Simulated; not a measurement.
# YbSb2: the cost of one run

Method: DFT PBE+U (U_eff = 6 eV on Yb 4f), scalar-relativistic, plane waves, PAW.

These runs use a low cutoff (300 eV) and a coarse mesh on purpose, to show what cheap settings give: their numbers aren't properties of the material.

## (1) The starting structure

It takes space group Cmcm (No. 63, orthorhombic). Conventional cell: a = 4.596 Å, b = 16.877 Å, c = 4.343 Å, α = 90.00°, β = 90.00°, γ = 90.00°. Yb (site symmetry m2m) is surrounded by 10 Sb at 3.23 to 3.60 Å. Sb (site symmetry m2m) has 2 Sb at 3.01 Å and 4 Yb at 3.23 Å as nearest neighbours. Sb (site symmetry m2m) is surrounded by 4 Sb at 3.17 Å and 4 Yb at 3.31 to 3.39 Å.

As a file:

```cif
data_structure
_symmetry_space_group_name_H-M 'Cmcm'
_symmetry_Int_Tables_number 63
_cell_length_a 4.5965
_cell_length_b 16.8768
_cell_length_c 4.3430
_cell_angle_alpha 90.000
_cell_angle_beta 90.000
_cell_angle_gamma 90.000
_cell_volume 336.90
loop_
_atom_site_label
_atom_site_type_symbol
_atom_site_symmetry_multiplicity
_atom_site_Wyckoff_symbol
_atom_site_fract_x
_atom_site_fract_y
_atom_site_fract_z
_atom_site_occupancy
Yb1 Yb 4 c 0.00000 0.10222 0.25000 1
Sb1 Sb 4 c 0.00000 0.43828 0.25000 1
Sb2 Sb 4 c 0.50000 0.24329 0.25000 1
```

The moments start at Yb 1.00 μB.

## (2) Seeding the open shells on a coarse mesh

Contents of input.yaml:

```yaml
crystal:
  lattice:
    - [2.298246, -8.43838, 0.0]
    - [2.298246, 8.43838, 0.0]
    - [0.0, 0.0, 4.34302]
  atoms:
    - { symbol: Yb, position: [0.897776, 0.102224, 0.75], spin: 1.0 }
    - { symbol: Yb, position: [0.102224, 0.897776, 0.25], spin: 1.0 }
    - { symbol: Sb, position: [0.56172, 0.43828, 0.75] }
    - { symbol: Sb, position: [0.43828, 0.56172, 0.25] }
    - { symbol: Sb, position: [0.256709, 0.743291, 0.75] }
    - { symbol: Sb, position: [0.743291, 0.256709, 0.25] }
basis:
  ecutwfc: 300
  ecutrho_ratio: 4
kpoints:
  mp_grid: { grid: [3, 3, 3] }
hamiltonian:
  xc: pbe
  hubbard: { sites: [{ species: Yb, l: f, u_eff: 6.0 }] }
scf:
  occupations: { method: gaussian, width: 0.05 }
output:
  forces: true
  stress: true
  eigenvalues: true
  populations: true
  hubbard: { sites: [{ species: Yb, l: f }] }
magnetization:
  spin_polarized: true
```

Launch:

```sh
> dft run input.yaml --threads 4 --pin off --max-ram 10240MiB --backend cpu --events-out ev --progress --plain --runs-dir out
```

**Question.** How long does this run take on 4 threads of Arm Neoverse V1, shared host, and how much memory does it need?

About 40 s, with a peak of 0.57 GiB.
